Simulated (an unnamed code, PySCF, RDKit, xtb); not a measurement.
**Isomers of TiIF3, a sample narrowed down**

A sample of isomers of TiIF3 is drawn. Aim: find which of them has the lowest free energy at 298.15 K, then its properties. The sample is small against all isomers, and the most stable one of this formula need not be in it. One structure proposed beforehand is put among the starts (marked given), to see whether the search confirms or beats it.

Plan: many cheap relaxations first (GFN2-xTB), then density-functional screening, relaxation at PBE0-D4/def2-SVP, vibrations and a final energy. The numbers are computed, not measured.

1 further run of the same task is left out (set aside as unsound or not needed).

**1. Drawing up candidates**

Isomers were drawn by moving bonds and hydrogen atoms under normal valences; this is a sample, not all of them. O–O, O–halogen and N–halogen bonds and N–N–N chains are not drawn. That gives 1 candidate.

| label | SMILES | spin |
| --- | --- | --- |
| c480 | [F][Ti]([F])([F])[I] | singlet |

Candidates are built by distance geometry, with a force field where one applies, in up to four conformers (letters a to d). 6 more come from a given structure, shaken or with two atoms exchanged.

**2. First filter: tight binding**

All 8 starts are relaxed the same way. One of them, c933 (given structure shaken), in full:

File start.xyz:

```xyz
5
c933
F     -0.284212    -0.457629     1.996640
F      1.799440    -0.510015     0.268865
F     -0.341084    -1.038635    -1.164161
I     -0.715490     2.538879    -1.172793
Ti     0.559279    -0.263821     0.138241
```

Launch:

```sh
$ xtb start.xyz --gfn 2 --opt
```

Log, shortened:

```text
* xtb version 6.7.1
[...]
          :  # basis functions                  32          :
[...]
          :  # electrons                        32          :
[...]
          :  Hamiltonian                  GFN2-xTB          :
[...]
          :  net charge                          0          :
          :  unpaired electrons                  0          :
[...]
   *** convergence criteria satisfied after 14 iterations ***
[...]
   *** GEOMETRY OPTIMIZATION CONVERGED AFTER 13 ITERATIONS ***
[...]
   *** convergence criteria satisfied after 3 iterations ***
[...]
         ::                     SUMMARY                     ::
         :::::::::::::::::::::::::::::::::::::::::::::::::::::
         :: total energy             -19.981390012467 Eh    ::
         :: gradient norm              0.000624463432 Eh/a0 ::
         :: HOMO-LUMO gap              3.205990530775 eV    ::
         ::.................................................::
         :: SCC energy               -20.036705177954 Eh    ::
         :: -> isotropic ES            0.080108539867 Eh    ::
         :: -> anisotropic ES         -0.012468112281 Eh    ::
         :: -> anisotropic XC         -0.017524099999 Eh    ::
         :: -> dispersion             -0.003022801979 Eh    ::
         :: repulsion energy           0.055315165488 Eh    ::
         :: add. restraining           0.000000000000 Eh    ::
         :: total charge               0.000000000000 e     ::
         :::::::::::::::::::::::::::::::::::::::::::::::::::::
[...]
        16        2.0000           -0.4686196             -12.7518 (HOMO)
        17                         -0.3508016              -9.5458 (LUMO)
[...]
     #   Z          covCN         q      C6AA      α(0)
     1   9          0.665    -0.385    13.350     4.313
     2   9          0.665    -0.385    13.355     4.314
     3   9          0.665    -0.385    13.356     4.314
     4  53          0.821    -0.111   379.807    33.644
     5  22          2.813     1.265   100.338    24.461
[...]
     #   Z sym  total        # sym  WBO       # sym  WBO       # sym  WBO
 ---------------------------------------------------------------------------
     1   9      1.084 --     5      0.996
     2   9      1.084 --     5      0.995
     3   9      1.083 --     5      0.995
     4  53      1.340 --     5      1.239
     5  22      4.225 --     4      1.239     1      0.996     2      0.995
                             3      0.995
 ---------------------------------------------------------------------------
[...]
molecular dipole:
                 x           y           z       tot (Debye)
 q only:       -0.104       0.377      -0.141
   full:        0.512      -1.792       0.656       5.023
molecular quadrupole (traceless):
[...]
          | TOTAL ENERGY              -19.981390012467 Eh   |
          | GRADIENT NORM               0.000624463432 Eh/α |
          | HOMO-LUMO GAP               3.205990530775 eV   |
           -------------------------------------------------
[...]
```

**3. The minima found**

8 of the 8 relaxations converged; 6 ended on a minimum already found. 2 distinct structures remain:

| label | start | SMILES after | spin | energy (kcal/mol) |
| --- | --- | --- | --- | --- |
| c480a | given | [F][Ti]([F])([F])[I] | singlet | 0.0 |
| c128 | altered | [F][Ti]([F])([F])[I] | triplet | 89.8 |

GFN2-xTB has no spin polarisation, so it can't rank spin states and is rough for open shells.

**4. Screening with a density functional**

A choice of the minima (the low ones first, few conformers of a pattern, up to a cap) and the lowest that fell apart get a single point at r2SCAN-D4/def2-SVP on the tight-binding geometry, and one at HF/STO-3G for comparison. The first, c480a:

File input.yaml:

```yaml
crystal:
  periodic: [false, false, false]
  atoms:
    - {symbol: F, position_ang: [-0.873991, -0.515156, 1.447143]}
    - {symbol: F, position_ang: [1.704791, -0.451347, 0.287299]}
    - {symbol: F, position_ang: [-0.544675, -1.096852, -1.300983]}
    - {symbol: I, position_ang: [-0.277386, 2.249519, -0.522261]}
    - {symbol: Ti, position_ang: [0.041160, -0.259765, 0.047402]}
basis:
  gaussian: {orbitals: def2-SVP}
hamiltonian: {xc: {name: r2SCAN}, dispersion: d4}
scf: {lower_state_search: off}
output: {orbitals: {seedname: orbitals}}
```

Launch:

```sh
$ dft run input.yaml --threads 2 --pin off --max-ram 5220MiB --events-out events.jsonl --progress --plain --runs-dir runs
```

Log, shortened:

```text
Warning: RAYON_NUM_THREADS=2 ignored (pool sized by the plan → 2); use --threads N
Functional definition: r2SCAN
  name "r2SCAN"
[...]
1140 factors; their error is unknown
[...]
mean field -39364.25093478 eV, -1446.6095398054 hartree, gradient 2.4e-6 eV, S^2 0.000000; 0 other end points of the search recorded, 0 dependent functions left out
reference -39364.25097659 eV, -1446.6095413420 hartree; 37, 37 occupied and 62, 62 virtual orbitals, 1140 factors
Total energy: -39364.28113149 eV, -1446.6106495142 hartree
Checks for a lower state left out: stability, starts, cluster_reference, orbital_swaps, neighbouring_geometries, increment
```

Wall time 2.6 s (2 threads of Arm Neoverse V1, shared host).

Relative energies in kcal/mol, each column from its lowest structure that stays in one piece:

| label | SMILES | spin | GFN2-xTB | HF/STO-3G | r2SCAN-D4/def2-SVP |
| --- | --- | --- | --- | --- | --- |
| c480a | [F][Ti]([F])([F])[I] | singlet | 0.0 | 0.0 | 0.0 |
| c128 | [F][Ti]([F])([F])[I] | triplet | 89.8 | 107.2 | 74.3 |

**5. Refinement at PBE0-D4/def2-SVP**

2 candidates are relaxed at PBE0-D4/def2-SVP (chosen among the lowest in one piece, with other spins of them). The first, c480a:

File input.yaml:

```yaml
crystal:
  periodic: [false, false, false]
  atoms:
    - symbol: F
      position_ang: [-0.873991, -0.515156, 1.447143]
    - symbol: F
      position_ang: [1.704791, -0.451347, 0.287299]
    - symbol: F
      position_ang: [-0.544675, -1.096852, -1.300983]
    - symbol: I
      position_ang: [-0.277386, 2.249519, -0.522261]
    - symbol: Ti
      position_ang: [0.041160, -0.259765, 0.047402]
basis:
  gaussian:
    orbitals: def2-SVP
hamiltonian:
  xc: pbe0
  dispersion: d4
scf:
  lower_state_search: off
relax:
  f_tol: 0.003
```

Launch:

```sh
$ dft run input.yaml --threads 2 --pin off --max-ram 5220MiB --events-out events.jsonl --progress --plain --runs-dir runs
```

Log, shortened:

```text
Warning: RAYON_NUM_THREADS=2 ignored (pool sized by the plan → 2); use --threads N
[...]
Functional definition: PBE0
  name "PBE0"
[...]
1181 factors; integrals over basis functions are off by at most 2.8e-4 eV
[...]
mean field -39351.67775202 eV, -1446.1474838615 hartree, gradient 2.7e-6 eV, S^2 0.000000; 0 other end points of the search recorded, 0 dependent functions left out
[...]
reference -39351.67782415 eV, -1446.1474865121 hartree; 37, 37 occupied and 62, 62 virtual orbitals, 1181 factors
relax step   1: F+E_penalty+E_count = -39351.79528795 eV  Δ(F+E_penalty+E_count) = +0.000e0 eV  max|allowed force component| = 1.985e0 eV/Å  Δτ_max = 0.0000 Å  (17 SCF iters, accepted)
[...]
relax step   4: F+E_penalty+E_count = -39351.91078657 eV  Δ(F+E_penalty+E_count) = -1.486e-4 eV  max|allowed force component| = 7.110e-3 eV/Å  Δτ_max = 0.0044 Å  (17 SCF iters, accepted)
[...]
relax step   5: F+E_penalty+E_count = -39351.91079294 eV  Δ(F+E_penalty+E_count) = -6.371e-6 eV  max|allowed force component| = 1.440e-3 eV/Å  Δτ_max = 0.0009 Å  (15 SCF iters, accepted)
Total energy: -39351.91086410 eV, -1446.1560505724 hartree
Atom 0 at    -0.859238    -0.563900     1.446107 Å, force    -0.000800    -0.000253     0.001211 eV/Å
Atom 1 at     1.696168    -0.500559     0.296665 Å, force     0.001440    -0.000170     0.000188 eV/Å
Atom 2 at    -0.532860    -1.140437    -1.277218 Å, force    -0.000453    -0.000829    -0.001068 eV/Å
Atom 3 at    -0.284037     2.302780    -0.534292 Å, force     0.000032     0.000163     0.000036 eV/Å
Atom 4 at     0.029865    -0.171486     0.027338 Å, force    -0.000219     0.001089    -0.000366 eV/Å
Dipole moment:    -0.007886     0.062114    -0.014060 e Å
Checks for a lower state left out: stability, starts, cluster_reference, orbital_swaps, neighbouring_geometries, increment
```

It took 14 s on 2 threads of Arm Neoverse V1, shared host.

Energy change by step (eV): 0.0000, -0.1143, -0.1154, -0.1155, -0.1155.

After the run. Bond lengths: F1–Ti5 1.720 Å, F2–Ti5 1.720 Å, F3–Ti5 1.720 Å, I4–Ti5 2.557 Å. Angles: F1–Ti5–F2 109.2°, F1–Ti5–F3 109.2°, F1–Ti5–I4 109.8°, F2–Ti5–F3 109.2°, F2–Ti5–I4 109.8°, F3–Ti5–I4 109.8°.

**6. After refinement**

| label | spin | r2SCAN-D4/def2-SVP (kcal/mol) | PBE0-D4/def2-SVP, relaxed (kcal/mol) | time |
| --- | --- | --- | --- | --- |
| c480a | singlet | 0.0 | 0.0 | 14 s |
| c128 | triplet | 74.3 | 59.6 | 5.4 min |

c480a: Bond lengths: F1–Ti5 1.720 Å, F2–Ti5 1.720 Å, F3–Ti5 1.720 Å, I4–Ti5 2.557 Å. Angles: F1–Ti5–F2 109.2°, F1–Ti5–F3 109.2°, F1–Ti5–I4 109.8°, F2–Ti5–F3 109.2°, F2–Ti5–I4 109.8°, F3–Ti5–I4 109.8°.

c128: Bond lengths: F1–Ti5 1.875 Å, F2–Ti5 1.755 Å, F3–Ti5 1.755 Å, I4–Ti5 2.826 Å. Angles: F1–Ti5–F2 113.1°, F1–Ti5–F3 113.1°, F1–Ti5–I4 63.2°, F2–Ti5–F3 123.4°, F2–Ti5–I4 114.5°, F3–Ti5–I4 114.5°.

**7. Vibrations and thermal terms**

The lowest few in one piece go on as finalists. Harmonic vibrations at PBE0-D4/def2-SVP test each finalist and give the zero-point energy and the thermal terms. The first, c480a:

File input.yaml:

```yaml
basis:
  gaussian:
    orbitals: def2-SVP
crystal:
  periodic: [false, false, false]
  atoms:
    - {symbol: F, position_ang: [-0.859238, -0.563900, 1.446107]}
    - {symbol: F, position_ang: [1.696168, -0.500559, 0.296665]}
    - {symbol: F, position_ang: [-0.532860, -1.140437, -1.277218]}
    - {symbol: I, position_ang: [-0.284037, 2.302780, -0.534292]}
    - {symbol: Ti, position_ang: [0.029865, -0.171486, 0.027338]}
hamiltonian:
  xc: pbe0
  dispersion: d4
scf:
  lower_state_search: "off"
phonons: {}
```

Launch:

```sh
$ dft run input.yaml --threads 2 --pin off --max-ram 5220MiB --events-out events.jsonl --progress --plain --runs-dir runs
```

Log, shortened:

```text
Warning: RAYON_NUM_THREADS=2 ignored (pool sized by the plan → 2); use --threads N
[... 2 set-up lines as earlier in the session ...]
[...]
1181 factors; integrals over basis functions are off by at most 2.3e-4 eV
[...]
mean field -39351.79534710 eV, -1446.1518054010 hartree, gradient 8.0e-7 eV, S^2 0.000000; 0 other end points of the search recorded, 0 dependent functions left out
[...]
reference -39351.79541825 eV, -1446.1518080159 hartree; 37, 37 occupied and 62, 62 virtual orbitals, 1181 factors
[...]
1181 factors; integrals over basis functions are off by at most 2.3e-4 eV
mean field -39351.79530219 eV, -1446.1518037506 hartree, gradient 1.5e-6 eV, S^2 0.000000; 0 other end points of the search recorded, 0 dependent functions left out
[...]
reference -39351.79537336 eV, -1446.1518063661 hartree; 37, 37 occupied and 62, 62 virtual orbitals, 1181 factors
[...]
reference -39351.79527229 eV, -1446.1518026519 hartree; 37, 37 occupied and 62, 62 virtual orbitals, 1181 factors
Total energy: -39351.91086411 eV, -1446.1560505727 hartree
Atom 0 at    -0.859238    -0.563900     1.446107 Å, force    -0.000808    -0.000257     0.001226 eV/Å
Atom 1 at     1.696168    -0.500559     0.296665 Å, force     0.001449    -0.000172     0.000190 eV/Å
Atom 2 at    -0.532860    -1.140437    -1.277218 Å, force    -0.000450    -0.000826    -0.001062 eV/Å
Atom 3 at    -0.284037     2.302780    -0.534292 Å, force     0.000033     0.000154     0.000038 eV/Å
Atom 4 at     0.029865    -0.171486     0.027338 Å, force    -0.000224     0.001101    -0.000391 eV/Å
Dipole moment:    -0.007886     0.062112    -0.014059 e Å
Vibrations: 133.45 133.45 164.85 207.52 207.54 329.90 779.65 845.64 845.65 cm⁻¹, zero-point energy 0.226126 eV
Checks for a lower state left out: stability, starts, cluster_reference, orbital_swaps, neighbouring_geometries, increment
```

It took 75 s on 2 threads of Arm Neoverse V1, shared host.

**8. Thermal terms of the finalists**

At 298.15 K and 1 atm, ideal gas, rigid rotor and harmonic oscillator:

| label | SMILES | spin | point group | lowest mode (cm⁻¹) | zero-point (kcal/mol) | G − E (kcal/mol) |
| --- | --- | --- | --- | --- | --- | --- |
| c480a | [F][Ti]([F])([F])[I] | singlet | C3v | 133 | 5.2 | -15.0 |
| c128 | [F][Ti]([F])([F])[I] | triplet | Cs | 62 | 4.3 | -18.1 |

**9. The final energy**

Each finalist gets a single point at CCSD(T)/def2-SVP + MP2/def2-TZVPP - MP2/def2-SVP.

c480a, CCSD(T)/def2-SVP:

File input.yaml:

```yaml
crystal:
  periodic: [false, false, false]
  atoms:
    - symbol: F
      position_ang: [-0.859238, -0.563900, 1.446107]
    - symbol: F
      position_ang: [1.696168, -0.500559, 0.296665]
    - symbol: F
      position_ang: [-0.532860, -1.140437, -1.277218]
    - symbol: I
      position_ang: [-0.284037, 2.302780, -0.534292]
    - symbol: Ti
      position_ang: [0.029865, -0.171486, 0.027338]
basis:
  gaussian:
    orbitals: def2-SVP
total_charge: 0
correlation:
  method: ccsd_t
  frozen_orbitals: {F: 1, Ti: 5, I: 4}
```

Launch:

```sh
$ dft run input.yaml --threads 2 --pin off --max-ram 5220MiB --events-out events.jsonl --progress --plain --runs-dir runs
```

Log, shortened:

```text
Warning: RAYON_NUM_THREADS=2 ignored (pool sized by the plan → 2); use --threads N
Functional definition: HF
  name "HF"
[...]
1062 factors; integrals over basis functions are off by at most 9.9e-4 eV
[...]
mean field -39273.05197319 eV, -1443.2580397839 hartree, gradient 8.0e-6 eV, S^2 0.000000; 0 other end points of the search recorded, 0 dependent functions left out
12 core orbitals not correlated: weight in the atoms' cores, before any rotation towards them, 1.000 or more for the frozen orbitals, at most 0.000 for the correlated occupied ones
reference -39273.05197319 eV, -1443.2580397839 hartree; 25, 25 occupied and 62, 62 virtual orbitals, 1062 factors
second order -27.25624521 eV of doubles, -0.00000000 eV of singles
cycle   1  -25.69328655 eV  change     1.6e0 eV  update   2.7e-1
[...]
cycle  13  -27.03780583 eV  change   -4.2e-5 eV  update   1.2e-5
perturbative correction -1.06916375 eV, -0.0392910433 hartree
Total energy: -39301.15894277 eV, -1444.2909518647 hartree
```

It took 18 s on 2 threads of Arm Neoverse V1, shared host.

**10. c480a at MP2/def2-TZVPP**

File input.yaml:

```yaml
crystal:
  periodic: [false, false, false]
  atoms:
    - {symbol: F, position_ang: [-0.859238, -0.563900, 1.446107]}
    - {symbol: F, position_ang: [1.696168, -0.500559, 0.296665]}
    - {symbol: F, position_ang: [-0.532860, -1.140437, -1.277218]}
    - {symbol: I, position_ang: [-0.284037, 2.302780, -0.534292]}
    - {symbol: Ti, position_ang: [0.029865, -0.171486, 0.027338]}
basis:
  gaussian: {orbitals: def2-TZVPP}
correlation: {method: mp2, frozen_orbitals: {F: 1, Ti: 5, I: 4}}
```

Launch:

```sh
$ dft run input.yaml --threads 2 --pin off --max-ram 5220MiB --events-out events.jsonl --progress --plain --runs-dir runs
```

Log:

```text
Warning: RAYON_NUM_THREADS=2 ignored (pool sized by the plan → 2); use --threads N
[... 2 set-up lines as earlier in the session ...]
  exchange = exact_x
  correlation = 0
1556 factors; integrals over basis functions are off by at most 6.4e-4 eV
mean field evaluation 1: about -39279.6972 eV, gradient 6.6e1 eV
mean field evaluation 2: about -39279.8036 eV, gradient 6.6e1 eV
mean field evaluation 4: about -39287.2413 eV, gradient 5.9e0 eV
mean field evaluation 8: about -39287.3459 eV, gradient 9.0e-1 eV
mean field evaluation 16: about -39287.3499 eV, gradient 1.9e-6 eV
mean field -39287.34987533 eV, -1443.7834779961 hartree, gradient 1.9e-6 eV, S^2 0.000000; 0 other end points of the search recorded, 0 dependent functions left out
12 core orbitals not correlated: weight in the atoms' cores, before any rotation towards them, 1.000 or more for the frozen orbitals, at most 0.000 for the correlated occupied ones
reference -39287.34987533 eV, -1443.7834779961 hartree; 25, 25 occupied and 170, 170 virtual orbitals, 1556 factors
second order -45.69360548 eV of doubles, -0.00000000 eV of singles
Total energy: -39333.04348080 eV, -1445.4626870251 hartree
```

It took 6.3 s on 2 threads of Arm Neoverse V1, shared host.

**11. c128 at CCSD(T)/def2-SVP**

File input.yaml:

```yaml
crystal:
  periodic: [false, false, false]
  atoms:
    - {symbol: F, position_ang: [-1.094124, 0.208113, 1.153746]}
    - {symbol: F, position_ang: [1.757213, -0.465275, 0.384853]}
    - {symbol: F, position_ang: [-0.616834, -1.495458, -1.304882]}
    - {symbol: I, position_ang: [-0.895109, 2.282649, -0.390418]}
    - {symbol: Ti, position_ang: [0.098599, -0.354324, -0.179114]}
basis:
  gaussian: {orbitals: def2-SVP}
correlation: {method: ccsd_t, frozen_orbitals: {F: 1, Ti: 5, I: 4}}
magnetization: {spin_polarized: true, initial_magnetization: 2}
scf: {omitted_lower_state_checks: [cluster_reference]}
total_charge: 0
```

Launch:

```sh
$ dft run input.yaml --threads 2 --pin off --max-ram 5220MiB --events-out events.jsonl --progress --plain --runs-dir runs
```

Log, shortened:

```text
Warning: RAYON_NUM_THREADS=2 ignored (pool sized by the plan → 2); use --threads N
[... 2 set-up lines as earlier in the session ...]
[...]
1062 factors; integrals over basis functions are off by at most 8.5e-4 eV
[...]
mean field -39272.64939611 eV, -1443.2432453493 hartree, gradient 2.3e-6 eV, S^2 2.010124; 11 other end points of the search recorded, 0 dependent functions left out
12 core orbitals not correlated: weight in the atoms' cores, before any rotation towards them, 1.000 or more for the frozen orbitals, at most 0.000 for the correlated occupied ones
reference -39272.64939611 eV, -1443.2432453493 hartree; 26, 24 occupied and 61, 63 virtual orbitals, 1062 factors
second order -24.61221933 eV of doubles, -0.00000000 eV of singles
cycle   1  -24.43426708 eV  change    1.8e-1 eV  update   1.7e-1
[...]
cycle  20  -25.30757880 eV  change   -4.5e-5 eV  update   5.1e-5
perturbative correction -0.60175360 eV, -0.0221140369 hartree
Total energy: -39298.55872851 eV, -1444.1953957530 hartree
Checks for a lower state left out: cluster_reference
```

It took 99 s on 2 threads of Arm Neoverse V1, shared host; peak memory 1.2 GiB.

**12. Putting it together**

Energies in kcal/mol from c480a; G adds the thermal terms to the CCSD(T)/def2-SVP + MP2/def2-TZVPP - MP2/def2-SVP energy. The columns left of the relaxed level are at the tight-binding geometries.

| label | SMILES | spin | HF/STO-3G | r2SCAN-D4/def2-SVP | PBE0-D4/def2-SVP | HF/def2-SVP | MP2/def2-SVP | CCSD(T)/def2-SVP + MP2/def2-TZVPP - MP2/def2-SVP | G | share at equilibrium | T1 |
| --- | --- | --- | --- | --- | --- | --- | --- | --- | --- | --- | --- |
| c480a | [F][Ti]([F])([F])[I] | singlet | 0.0 | 0.0 | 0.0 | 0.0 | 0.0 | 0.0 | 0.0 | 100.0 % | 0.020 |
| c128 | [F][Ti]([F])([F])[I] | triplet | 107.2 | 74.3 | 59.6 | 9.3 | 70.3 | 61.5 | 58.3 | < 0.1 % | 0.021 |

Lowest found: c480a, `[F][Ti]([F])([F])[I]`, a singlet of point group C3v. Bond lengths: F1–Ti5 1.720 Å, F2–Ti5 1.720 Å, F3–Ti5 1.720 Å, I4–Ti5 2.557 Å. Angles: F1–Ti5–F2 109.2°, F1–Ti5–F3 109.2°, F1–Ti5–I4 109.8°, F2–Ti5–F3 109.2°, F2–Ti5–I4 109.8°, F3–Ti5–I4 109.8°.

```xyz
5

F    -0.8592   -0.5639    1.4461
F     1.6962   -0.5006    0.2967
F    -0.5329   -1.1404   -1.2772
I    -0.2840    2.3028   -0.5343
Ti    0.0299   -0.1715    0.0273
```

**13. Density, orbitals and dipole (PBE0/def2-TZVPD)**

File input.yaml:

```yaml
crystal:
  periodic: [false, false, false]
  atoms:
    - symbol: F
      position_ang: [-0.859238, -0.563900, 1.446107]
    - symbol: F
      position_ang: [1.696168, -0.500559, 0.296665]
    - symbol: F
      position_ang: [-0.532860, -1.140437, -1.277218]
    - symbol: I
      position_ang: [-0.284037, 2.302780, -0.534292]
    - symbol: Ti
      position_ang: [0.029865, -0.171486, 0.027338]
basis:
  gaussian:
    orbitals: def2-TZVPD
output: {forces: true, orbitals: {seedname: orbitals}}
hamiltonian:
  xc: pbe0
```

Launch:

```sh
$ dft run input.yaml --threads 2 --pin off --max-ram 5220MiB --events-out events.jsonl --progress --plain --runs-dir runs
```

Log, shortened:

```text
Warning: RAYON_NUM_THREADS=2 ignored (pool sized by the plan → 2); use --threads N
[... 2 set-up lines as earlier in the session ...]
[...]
1540 factors; their error is unknown
[...]
mean field -39365.36662732 eV, -1446.6505407501 hartree, gradient 2.6e-5 eV, S^2 0.000000; 0 other end points of the search recorded, 0 dependent functions left out
[...]
reference -39365.36667620 eV, -1446.6505425466 hartree; 37, 37 occupied and 190, 190 virtual orbitals, 1540 factors
Total energy: -39365.36667620 eV, -1446.6505425466 hartree
Atom 0 at    -0.859238    -0.563900     1.446107 Å, force    -0.336032    -0.134660     0.530644 eV/Å
Atom 1 at     1.696168    -0.500559     0.296665 Å, force     0.625043    -0.110776     0.098353 eV/Å
Atom 2 at    -0.532860    -1.140437    -1.277218 Å, force    -0.213253    -0.351530    -0.493469 eV/Å
Atom 3 at    -0.284037     2.302780    -0.534292 Å, force    -0.000801     0.006770    -0.001474 eV/Å
Atom 4 at     0.029865    -0.171486     0.027338 Å, force    -0.074957     0.590196    -0.134054 eV/Å
Dipole moment:    -0.010381     0.081780    -0.018527 e Å
```

Run time: 11 s. Hardware: 2 threads of Arm Neoverse V1, shared host; peak memory 0.72 GiB.

(Part 1 of 2 ends here.)
